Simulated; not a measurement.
# CoPb3: one candidate structure, part 3 of 3

Aim: relax CoPb3 from this start, BiF3 (D0_3) type (Fm-3m, No. 225), and see where it ends.

DFT PBE, scalar-relativistic, plane waves, PAW.

## Step 5: Changed: starting moments, occupations.method tetrahedron_uncorrected, width left out

File input.yaml:

```yaml
crystal:
  lattice:
    - [0.0, 3.7343673063, 3.7343673063]
    - [3.7343673063, 0.0, 3.7343673063]
    - [3.7343673063, 3.7343673063, 0.0]
  atoms:
    - { symbol: Co, position: [0.0, 0.0, 0.0], spin: 0.2 }
    - { symbol: Pb, position: [0.5, 0.5, 0.5], spin: 0.2 }
    - { symbol: Pb, position: [0.25, 0.25, 0.25], spin: 0.2 }
    - { symbol: Pb, position: [0.75, 0.75, 0.75], spin: 0.2 }
basis:
  ecutwfc: 420
kpoints:
  mp_grid: { grid: [12, 12, 12] }
hamiltonian:
  xc: pbe
scf:
  occupations: { method: tetrahedron_uncorrected }
output:
  forces: true
  eigenvalues: true
  stress: true
magnetization:
  spin_polarized: true
relax:
  adjacent_minimum: "off"
  f_tol: 0.01
  max_steps: 80
  cell: { stress_tol: 0.05 }
```

The run is started by

```sh
$ dft run input.yaml --threads 1 --pin off --max-ram 2560MiB --backend cpu --events-out ev --progress --plain --runs-dir out
```

The log of the run:

```text
Warning: relax: with tetrahedron occupations the Hellmann–Feynman forces and the energy need not agree along the walk (scf.occupations.method in the input reference, under Limitations); prefer a smearing scheme for the relaxation and re-run the relaxed geometry with tetrahedron occupations for the final energies/DOS
Warning: RAYON_NUM_THREADS=1 ignored (pool sized by the plan → 1); use --threads N
Engine: dft, x86_64-unknown-linux-gnu
Pseudopotentials: kind: paw
Pseudopotential: Co, paw, valence charge 17, recommended cutoff 420 eV (normal), Co.paw
Pseudopotential: Pb, paw, valence charge 14, recommended cutoff 420 eV (normal), Pb.paw
Functional definition: PBE
  parameter kappa = 0.804
  parameter beta = 0.06672455060314922
  exchange = pbe_x(kappa = kappa, mu = beta*pi^2/3)
  correlation = pbe_c(beta = beta)
Crystal: 4 atoms, lattice volume = 104.155 Å³
Basis set: ecut = 420 eV, 2085 PW (Γ), exchange–correlation on 72×72×72 points (8 copies of the dense FFT grid, shifted against one another)
Bands: 36, of which v1, the nominal top of the filled ones, is band 30 counted from 1 (29 counted from 0)
Symmetry: 48 space group operations
Space group: Fm-3m (ITA 225), of the structure as read, at distance tolerance 4.7e-5 Å
Magnetic group: BNS 225.116 (UNI 1618), of the structure as read, at distance tolerance 4.7e-5 Å
k-points: 72 of 1728
Non-local potential: Co, projectors of the file, l = 0: 3, l = 1: 2, l = 2: 3, l = 3: 1
Non-local potential: Pb, projectors of the file, l = 0: 2, l = 1: 2, l = 2: 2, l = 3: 2
PAW form: soft (Blöchl's): semilocal exchange-correlation on the pseudo side does not see the compensation charge
PAW one-centre angular grid: Co, 590 points (default); XC on 64 Gauss nodes
PAW one-centre angular grid: Pb, 590 points (default); XC on 64 Gauss nodes
Initial density: superposition of atomic densities (chi_scale 0.1, normalization cell)
Starting moments: Σ|m| = 0.8 μB on 4 of 4 sites
Initial wavefunctions: pseudopotential atomic-orbital guess
Functional: x = pbe(κ = 0.804, μ = 0.2195149727645171), c = pbe(β = 0.06672455060314922)
SCF iter   1: F=—  HF=-40847.635504 eV  |F-HF|=—  |Δ(HF+E_count)|=         —  Δρ=1.19e-1 (↑1.05e-1 ↓1.19e-1)  dr2=5.15e1  dr2_m=1.01e-1  M=0.089 μB ∫|m|=0.091 μB  β_m=0.30  ethr=3.10e-3  ⟨swp⟩=7.6  Hψ=22813  notcnv=0
preconditioner: auto → Kerker (q_TF=auto, 2.482 Å⁻¹)  [metal: no gap  n_scr=26 (ndim 8)  ℏωp=26.0 eV  f_vac=0.000]
spin=Collinear: Kerker preconditioning applied to the charge; magnetization (m = ρ↑ − ρ↓) channel mixes plain (no charge-response kernel on spin).
SCF iter   2: F=—  HF=-40846.727660 eV  |F-HF|=—  |Δ(HF+E_count)|=   9.08e-1  Δρ=1.59e-1 (↑1.55e-1 ↓1.59e-1)  dr2=7.66e1  dr2_m=2.94e-2  M=0.190 μB ∫|m|=0.203 μB  β_m=0.30  ethr=3.10e-3  ⟨swp⟩=3.9  Hψ=12857  notcnv=0  defer=232
SCF iter   3: F=—  HF=-40843.641926 eV  |F-HF|=—  |Δ(HF+E_count)|=    3.09e0  Δρ=4.45e-2 (↑4.21e-2 ↓4.45e-2)  dr2=1.09e1  dr2_m=1.45e-2  M=0.160 μB ∫|m|=0.160 μB  β_m=0.30  ethr=3.10e-3  ⟨swp⟩=3.1  Hψ=12075  notcnv=0  defer=225
SCF iter   4: F=—  HF=-40872.178716 eV  |F-HF|=—  |Δ(HF+E_count)|=    2.85e1  Δρ=3.48e-1 (↑3.48e-1 ↓3.37e-1)  dr2=5.16e2  dr2_m=3.80e-2  M=0.059 μB ∫|m|=0.059 μB  β_m=0.30  ethr=3.10e-3  ⟨swp⟩=4.8  Hψ=12759  notcnv=0  defer=251
SCF iter   5: F=—  HF=-40842.984141 eV  |F-HF|=—  |Δ(HF+E_count)|=    2.92e1  Δρ=1.68e-2 (↑1.68e-2 ↓1.32e-2)  dr2=1.64e0  dr2_m=5.81e-3  M=0.158 μB ∫|m|=0.158 μB  β_m=0.30  ethr=3.10e-3  ⟨swp⟩=4.0  Hψ=12682  notcnv=0  defer=203
SCF iter   6: F=—  HF=-40842.875940 eV  |F-HF|=—  |Δ(HF+E_count)|=   1.08e-1  Δρ=1.08e-2 (↑3.31e-3 ↓1.08e-2)  dr2=1.35e-1  dr2_m=1.78e-2  M=0.211 μB ∫|m|=0.215 μB  β_m=0.30  ethr=2.78e-3  ⟨swp⟩=2.1  Hψ=6954  notcnv=0  defer=221
SCF iter   7: F=—  HF=-40842.876487 eV  |F-HF|=—  |Δ(HF+E_count)|=   5.48e-4  Δρ=7.74e-3 (↑7.74e-3 ↓1.95e-3)  dr2=9.32e-2  dr2_m=1.87e-2  M=0.239 μB ∫|m|=0.246 μB  β_m=0.30  ethr=2.28e-4  ⟨swp⟩=2.0  Hψ=6684  notcnv=0  defer=225
SCF iter   8: F=—  HF=-40842.873351 eV  |F-HF|=—  |Δ(HF+E_count)|=   3.14e-3  Δρ=1.21e-2 (↑1.48e-3 ↓1.21e-2)  dr2=9.87e-2  dr2_m=4.12e-2  M=0.311 μB ∫|m|=0.323 μB  β_m=0.30  ethr=1.58e-4  ⟨swp⟩=2.0  Hψ=6257  notcnv=0  defer=225
SCF iter   9: F=—  HF=-40842.871740 eV  |F-HF|=—  |Δ(HF+E_count)|=   1.61e-3  Δρ=1.17e-2 (↑1.17e-2 ↓2.63e-3)  dr2=7.33e-2  dr2_m=4.87e-2  M=0.363 μB ∫|m|=0.381 μB  β_m=0.30  ethr=1.58e-4  ⟨swp⟩=2.0  Hψ=6488  notcnv=0  defer=224
SCF iter  10: F=—  HF=-40842.874626 eV  |F-HF|=—  |Δ(HF+E_count)|=   2.89e-3  Δρ=1.07e-2 (↑1.07e-2 ↓7.38e-3)  dr2=1.03e-2  dr2_m=7.76e-2  M=0.444 μB ∫|m|=0.470 μB  β_m=0.30  ethr=1.24e-4  ⟨swp⟩=1.9  Hψ=5952  notcnv=0  defer=224
SCF iter  11: F=—  HF=-40842.880674 eV  |F-HF|=—  |Δ(HF+E_count)|=   6.05e-3  Δρ=1.20e-2 (↑1.20e-2 ↓1.12e-2)  dr2=6.27e-4  dr2_m=1.28e-1  M=0.556 μB ∫|m|=0.589 μB  β_m=0.30  ethr=1.74e-5  ⟨swp⟩=1.8  Hψ=5687  notcnv=0  defer=226
SCF iter  12: F=—  HF=-40842.890616 eV  |F-HF|=—  |Δ(HF+E_count)|=   9.94e-3  Δρ=1.54e-2 (↑1.40e-2 ↓1.54e-2)  dr2=2.33e-3  dr2_m=2.05e-1  M=0.694 μB ∫|m|=0.737 μB  β_m=0.30  ethr=1.06e-6  ⟨swp⟩=2.6  Hψ=6930  notcnv=0  defer=227
SCF iter  13: F=—  HF=-40842.905765 eV  |F-HF|=—  |Δ(HF+E_count)|=   1.51e-2  Δρ=1.82e-2 (↑1.60e-2 ↓1.82e-2)  dr2=6.97e-3  dr2_m=2.78e-1  M=0.832 μB ∫|m|=0.893 μB  β_m=0.30  ethr=1.06e-6  ⟨swp⟩=2.8  Hψ=7232  notcnv=0  defer=227
SCF iter  14: F=—  HF=-40842.926809 eV  |F-HF|=—  |Δ(HF+E_count)|=   2.10e-2  Δρ=2.18e-2 (↑1.54e-2 ↓2.18e-2)  dr2=5.12e-2  dr2_m=3.29e-1  M=0.947 μB ∫|m|=1.046 μB  β_m=0.30  ethr=1.06e-6  ⟨swp⟩=2.6  Hψ=8654  notcnv=0  defer=227
SCF iter  15: F=—  HF=-40842.947703 eV  |F-HF|=—  |Δ(HF+E_count)|=   2.09e-2  Δρ=2.08e-2 (↑1.44e-2 ↓2.08e-2)  dr2=5.64e-2  dr2_m=2.96e-1  M=0.997 μB ∫|m|=1.158 μB  β_m=0.30  ethr=1.06e-6  ⟨swp⟩=2.9  Hψ=8880  notcnv=0  defer=227
SCF iter  16: F=—  HF=-40842.969808 eV  |F-HF|=—  |Δ(HF+E_count)|=   2.21e-2  Δρ=2.18e-2 (↑1.08e-2 ↓2.18e-2)  dr2=1.47e-1  dr2_m=2.51e-1  M=1.012 μB ∫|m|=1.269 μB  β_m=0.30  ethr=1.06e-6  ⟨swp⟩=2.6  Hψ=10323  notcnv=0  defer=227
SCF iter  17: F=—  HF=-40842.984884 eV  |F-HF|=—  |Δ(HF+E_count)|=   1.51e-2  Δρ=2.02e-2 (↑8.99e-3 ↓2.02e-2)  dr2=1.54e-1  dr2_m=2.01e-1  M=1.023 μB ∫|m|=1.364 μB  β_m=0.30  ethr=1.06e-6  ⟨swp⟩=2.9  Hψ=9371  notcnv=0  defer=229
SCF iter  18: F=—  HF=-40843.001464 eV  |F-HF|=—  |Δ(HF+E_count)|=   1.66e-2  Δρ=2.10e-2 (↑6.46e-3 ↓2.10e-2)  dr2=2.56e-1  dr2_m=1.76e-1  M=1.039 μB ∫|m|=1.472 μB  β_m=0.30  ethr=1.06e-6  ⟨swp⟩=2.9  Hψ=8854  notcnv=0  defer=229
Mixer restart at iter 18: flushing history
spin-set hold released at iteration 18 (site moments' squared step at or under half its running peak, from the soft ceiling on): the magnetisation degrees of freedom join the quasi-Newton model from the next iteration; the mixer history was flushed
SCF iter  19: F=—  HF=-40843.025675 eV  |F-HF|=—  |Δ(HF+E_count)|=   2.42e-2  Δρ=1.88e-2 (↑1.88e-2 ↓6.44e-3)  dr2=4.77e-1  dr2_m=3.75e-2  M=1.012 μB ∫|m|=1.361 μB  β_m=0.28  ethr=1.06e-6  ⟨swp⟩=4.2  Hψ=13044  notcnv=0  defer=233
SCF iter  20: F=—  HF=-40843.015784 eV  |F-HF|=—  |Δ(HF+E_count)|=   9.89e-3  Δρ=2.14e-2 (↑3.45e-3 ↓2.14e-2)  dr2=3.46e-1  dr2_m=1.45e-1  M=1.067 μB ∫|m|=1.588 μB  β_m=0.03  ethr=1.06e-6  ⟨swp⟩=4.2  Hψ=13572  notcnv=0  defer=229
SCF iter  21: F=—  HF=-40843.004635 eV  |F-HF|=—  |Δ(HF+E_count)|=   1.11e-2  Δρ=9.10e-3 (↑8.91e-3 ↓9.10e-3)  dr2=7.26e-3  dr2_m=7.62e-2  M=1.040 μB ∫|m|=1.523 μB  β_m=0.09  ethr=1.06e-6  ⟨swp⟩=3.7  Hψ=11780  notcnv=0  defer=229
SCF iter  22: F=—  HF=-40843.023213 eV  |F-HF|=—  |Δ(HF+E_count)|=   1.86e-2  Δρ=1.52e-2 (↑2.67e-3 ↓1.52e-2)  dr2=1.76e-1  dr2_m=7.32e-2  M=1.099 μB ∫|m|=1.732 μB  β_m=0.06  ethr=1.06e-6  ⟨swp⟩=3.4  Hψ=11098  notcnv=0  defer=229  recentre
SCF iter  23: F=—  HF=-40843.027408 eV  |F-HF|=—  |Δ(HF+E_count)|=   4.19e-3  Δρ=1.77e-2 (↑1.58e-3 ↓1.77e-2)  dr2=2.77e-1  dr2_m=8.47e-2  M=1.119 μB ∫|m|=1.756 μB  β_m=0.04  ethr=1.06e-6  ⟨swp⟩=2.3  Hψ=10220  notcnv=0  defer=228
SCF iter  24: F=—  HF=-40843.024680 eV  |F-HF|=—  |Δ(HF+E_count)|=   2.73e-3  Δρ=9.62e-3 (↑1.01e-3 ↓9.62e-3)  dr2=7.98e-2  dr2_m=2.61e-2  M=1.102 μB ∫|m|=1.822 μB  β_m=0.07  ethr=1.06e-6  ⟨swp⟩=3.8  Hψ=11114  notcnv=0  defer=228
SCF iter  25: F=—  HF=-40843.024017 eV  |F-HF|=—  |Δ(HF+E_count)|=   6.63e-4  Δρ=2.88e-3 (↑2.88e-3 ↓7.33e-4)  dr2=1.07e-2  dr2_m=1.42e-3  M=1.150 μB ∫|m|=1.971 μB  β_m=0.53  ethr=1.06e-6  ⟨swp⟩=4.1  Hψ=12293  notcnv=0  defer=209
SCF iter  26: F=—  HF=-40843.024991 eV  |F-HF|=—  |Δ(HF+E_count)|=   9.74e-4  Δρ=4.60e-4 (↑4.34e-4 ↓4.60e-4)  dr2=2.95e-4  dr2_m=8.02e-5  M=1.109 μB ∫|m|=1.856 μB  β_m=0.77  ethr=1.06e-6  ⟨swp⟩=3.0  Hψ=10739  notcnv=0  defer=208
SCF iter  27: F=—  HF=-40843.025276 eV  |F-HF|=—  |Δ(HF+E_count)|=   2.85e-4  Δρ=3.54e-4 (↑3.32e-4 ↓3.54e-4)  dr2=1.32e-4  dr2_m=4.77e-5  M=1.111 μB ∫|m|=1.865 μB  β_m=0.88  ethr=5.00e-7  ⟨swp⟩=2.1  Hψ=6753  notcnv=0  defer=207
SCF iter  28: F=—  HF=-40843.025600 eV  |F-HF|=—  |Δ(HF+E_count)|=   3.25e-4  Δρ=2.80e-4 (↑1.77e-4 ↓2.80e-4)  dr2=1.98e-4  dr2_m=3.89e-6  M=1.116 μB ∫|m|=1.883 μB  β_m=0.94  ethr=2.24e-7  ⟨swp⟩=3.0  Hψ=10579  notcnv=0  defer=207
SCF iter  29: F=—  HF=-40843.025631 eV  |F-HF|=—  |Δ(HF+E_count)|=   3.04e-5  Δρ=1.60e-4 (↑1.09e-4 ↓1.60e-4)  dr2=7.12e-5  dr2_m=7.33e-7  M=1.121 μB ∫|m|=1.889 μB  β_m=0.87  ethr=2.24e-7  ⟨swp⟩=2.1  Hψ=6534  notcnv=0  defer=204
SCF iter  30: F=—  HF=-40843.025625 eV  |F-HF|=—  |Δ(HF+E_count)|=   5.80e-6  Δρ=1.82e-4 (↑2.55e-5 ↓1.82e-4)  dr2=3.88e-5  dr2_m=6.20e-6  M=1.125 μB ∫|m|=1.895 μB  β_m=0.94  ethr=1.21e-7  ⟨swp⟩=1.9  Hψ=5814  notcnv=0  defer=204
SCF iter  31: F=—  HF=-40843.025624 eV  |F-HF|=—  |Δ(HF+E_count)|=   1.24e-6  Δρ=3.34e-5 (↑8.71e-6 ↓3.34e-5)  dr2=1.53e-6  dr2_m=1.66e-7  M=1.124 μB ∫|m|=1.894 μB  β_m=0.97  ethr=6.58e-8  ⟨swp⟩=1.6  Hψ=5162  notcnv=0  defer=204
SCF iter  32: F=—  HF=-40843.025624 eV  |F-HF|=—  |Δ(HF+E_count)|=   1.94e-8  Δρ=8.53e-6 (↑2.76e-6 ↓8.53e-6)  dr2=1.13e-7  dr2_m=9.54e-9  M=1.125 μB ∫|m|=1.894 μB  β_m=0.98  ethr=2.60e-9  ⟨swp⟩=2.1  Hψ=6343  notcnv=0  defer=205
iter 33 did not close the SCF: its close was put off until two iterations running show no level that it waits for move by more than its bar (scf_convergence_deferred on its scf_iter line)
SCF iter  33: F=-40843.025624 eV  HF=-40843.025624 eV  |F-HF|=6.59e-9  |Δ(HF+E_count)|=  4.07e-10  Δρ=2.20e-6 (↑7.52e-7 ↓2.20e-6)  dr2=7.75e-9  dr2_m=5.55e-10  M=1.125 μB ∫|m|=1.894 μB  β_m=0.86  ethr=1.69e-10  ⟨swp⟩=3.6  Hψ=14507  notcnv=0
iter 34 did not close the SCF: its close was put off until two iterations running show no level that it waits for move by more than its bar (scf_convergence_deferred on its scf_iter line)
SCF iter  34: F=-40843.025624 eV  HF=-40843.025624 eV  |F-HF|=3.20e-10  |Δ(HF+E_count)|=  2.62e-10  Δρ=4.95e-7 (↑1.20e-7 ↓4.95e-7)  dr2=3.50e-10  dr2_m=3.88e-11  M=1.125 μB ∫|m|=1.894 μB  β_m=0.93  ethr=1.31e-11  ⟨swp⟩=1.9  Hψ=12563  notcnv=0
SCF iter  35: F=-40843.025624 eV  HF=-40843.025624 eV  |F-HF|=4.37e-11  |Δ(HF+E_count)|=    0.00e0  Δρ=1.90e-7 (↑6.32e-8 ↓1.90e-7)  dr2=6.03e-11  dr2_m=4.43e-12  M=1.125 μB ∫|m|=1.894 μB  ethr=1.00e-12  ⟨swp⟩=1.0  Hψ=11076  notcnv=0
SCF 1 converged in 35 iterations: F = -40843.025624 eV  dr2 = 6.03e-11
relax step   1: F+E_penalty+E_count = -40843.02562379 eV  Δ(F+E_penalty+E_count) = +0.000e0 eV  max|allowed force component| = 1.850e-17 eV/Å  Δτ_max = 0.0000 Å  P = -0.643 GPa  Ω = 104.155 Å³  (35 SCF iters, dr2 threshold 1.00e-7 eV, accepted)
[... 19 lines left out ...]
relax step   2: F+E_penalty+E_count = -40843.02885306 eV  Δ(F+E_penalty+E_count) = -3.229e-3 eV  max|allowed force component| = 3.076e-16 eV/Å  Δτ_max = 0.0000 Å  P = +0.106 GPa  Ω = 102.497 Å³  energy of the carried Pulay correction = +3.683e-4 eV  (10 SCF iters, dr2 threshold 4.00e-7 eV, accepted)
[... 14 lines left out ...]
relax step   3: F+E_penalty+E_count = -40843.02887436 eV  Δ(F+E_penalty+E_count) = -2.131e-5 eV  max|allowed force component| = 2.521e-16 eV/Å  Δτ_max = 0.0000 Å  P = -0.005 GPa  Ω = 102.729 Å³  energy of the carried Pulay correction = +3.165e-4 eV  (9 SCF iters, dr2 threshold 2.82e-8 eV, accepted)
[... 14 lines left out ...]
relax step   4: F+E_penalty+E_count = -40843.02856418 eV  Δ(F+E_penalty+E_count) = +3.102e-4 eV  max|allowed force component| = 2.660e-16 eV/Å  Δτ_max = 0.0000 Å  P = -0.006 GPa  Ω = 102.729 Å³  stress off target by 5.56e-3 GPa  SCF on the basis re-selected at this cell (its energy is not comparable with the rows above)  (10 SCF iters)
basis re-selected at this cell: Δ(F+E_penalty+E_count) = +3.102e-4 eV, ΔP = -0.001 GPa vs the last step (what re-selecting the basis moved, of the pressure what is left beyond the Pulay correction that the steps carried, after the strain that the cell walked since its last selection, with what the two solves' SCF thresholds leave and, on support functions, any second-order correction that the steps lacked; it is no measure of the basis error at this ecutwfc). This SCF's stress stands 5.56e-3 GPa from its target on what of the cell is left free (relax.cell.stress_tol is 5.00e-2 GPa) and its largest allowed force component is 2.66e-16 eV/Å (relax.f_tol is 1.00e-2 eV/Å): within both
SCF converged after 10 iterations
Magnetization: 1.0977 μB (30.0489 up, 28.9511 down)
Absolute magnetization: 1.8456 μB (∫|ρ↑−ρ↓|, with the PAW one-centre terms)
Spin contamination: 0.2398 ħ² per cell (⟨S²⟩ above its minimum at these occupations)
Per-site moments (μB) at R_I (Å): [(1.453562529757048, 1.3279307339281214), (-0.003670789111328372, 1.3279307339281219), (-0.0672526608290969, 1.3279307339281219), (-0.06725266082909678, 1.3279307339281214)]
Free energy (F): -40843.028564 eV
Harris-Foulkes:  -40843.028564 eV  (|F-HF|=4.37e-11)
Internal energy: -40843.028520 eV  (E = F + TS)
E sigma→0 (E₀):  -40843.028564 eV
Entropy (-TS):   -0.000044 eV (-0.011 meV/atom)
Fermi energy:    11.633340 eV
--- Per-component energies (eV) ---
  E_band       = -432.487797
  E_kinetic    = 1317.096135
  E_local      = -6759.815983  (includes V_loc(G=0)·N_el)
  E_nonlocal   = 1516.593462
  E_hartree    = 2800.115263
  E_xc         = -817.199880
  E_vxc        = -597.219146  (∫ρ·V_xc dr)
  E_paw        = -32741.558776  (= ΣΔE_a)
  E_vpaw       = -1509.373486  (= ΣTr[D̂ρ^β])
  E_aug_tail   = 0.000306  (compensation charges beyond the density's cutoff)
  E_ewald      = -6158.259046
  E_smearing   = -0.000044  (= −TS)
  E_closure    = 0.000000  (closes the sum)
  Σ components = -40843.028564   (vs F -40843.028564, Δ=0.00e0)
--- Forces (eV/Å), atoms counted from 1 ---
  atom   1  Co     0.00000000     0.00000000     0.00000000
  atom   2  Pb     0.00000000    -0.00000000     0.00000000
  atom   3  Pb     0.00000000     0.00000000     0.00000000
  atom   4  Pb    -0.00000000    -0.00000000    -0.00000000
  max |Σ_I F_I| component: 4.63e-17 eV/Å
--- Stress (GPa, compression-positive) ---
       -0.005558      -0.000000      -0.000000
       -0.000000      -0.005558      -0.000000
       -0.000000      -0.000000      -0.005558
  P = ⅓ Tr σ = -0.0056 GPa (-0.056 kbar)
--- Band table (eV; the first three rows and the last of 144) ---
  k-point 0 ↑: bands = ["-83.4190", "-46.7402", "-46.7402", "-46.7402", "-5.6149", "-5.6149", "-5.6149", "-5.5964", "-5.5964", "-5.3503", "-5.3503", "-5.3503", "-5.2450", "-5.2450", "-5.1464", "-5.1464", "-5.1323", "-5.1323", "-5.1323", "-0.1696", "5.0669", "6.3950", "9.2856", "9.2856", "9.2856", "10.2210", "10.2210", "11.1039", "11.1039", "11.1039", "11.9252", "11.9252", "11.9252", "13.4219", "13.4219", "13.4219"]
[... 3 lines left out ...]
--- Relaxed structure (3 steps of the walk, 3 accepted, 1 SCFs on fresh bases) ---
  F+E_penalty+E_count = -40843.02856418 eV   max|allowed force component| = 2.660e-16 eV/Å   (the final SCF, on the basis selected at the relaxed cell)
  cell:  # Å, volume = 102.7289 Å³
    - [5.509371010568356e-34, 3.7172420203567444, 3.7172420203567444]
    - [3.7172420203567444, 4.235528002344459e-34, 3.7172420203567444]
    - [3.7172420203567444, 3.7172420203567444, 5.35014063454037e-34]
  atoms:
    - { symbol: Co, position: [3.0352933345380077e-34, -3.1373651457879584e-34, -8.810408971048379e-35] }
    - { symbol: Pb, position: [0.5, 0.5, 0.5] }
    - { symbol: Pb, position: [0.25, 0.25, 0.25] }
    - { symbol: Pb, position: [0.7500000000000001, 0.7500000000000001, 0.7500000000000001] }
```

It took 1.9 min on 1 thread of Intel Xeon 6975P-C (Granite Rapids), shared host; peak memory 0.71 GiB.

```csv
run,ending,energy change,pressure (GPa),gap (eV),abs. moment (μB),force (eV/Å),cycles,time
step 4,converged,0,0.0,0.00,1.90,0.00,-,91 s
variant,converged,+2.9 meV/atom (σ→0),0.0,0.00,1.85,0.00,64,1.9 min
```

Changing the spin start and smearing moves the energy by +2.9 meV/atom (σ→0 values), and the absolute moment goes from 1.90 to 1.85 μB and the final volume goes from 103.08 to 102.73 Å³.

## Step 6: Results

What follows sums up all 3 parts. Changes of volume or cell count from the first structure of part 1.

Formation energies count from the elements, computed with the same settings in runs not shown here.

```
                          quantity                                                                      value
               cell (conventional)  a = 7.443 Å, b = 7.443 Å, c = 7.443 Å, α = 90.00°, β = 90.00°, γ = 90.00°
                       space group                                                            Fm-3m (No. 225)
                            volume                                                              25.77 Å³/atom
                   gap on the mesh                                                               none (metal)
formation energy from the elements                                                             +0.587 eV/atom
                    largest moment                                                                    1.54 μB
```

What this shows: The space group stayed Fm-3m, and from the first guess the volume went from 29.30 to 25.77 Å³/atom. The formation energy of +0.59 eV/atom is positive, so the elements lie lower than this structure; another structure of the compound can lie lower. The runs treat Pb without spin-orbit coupling.
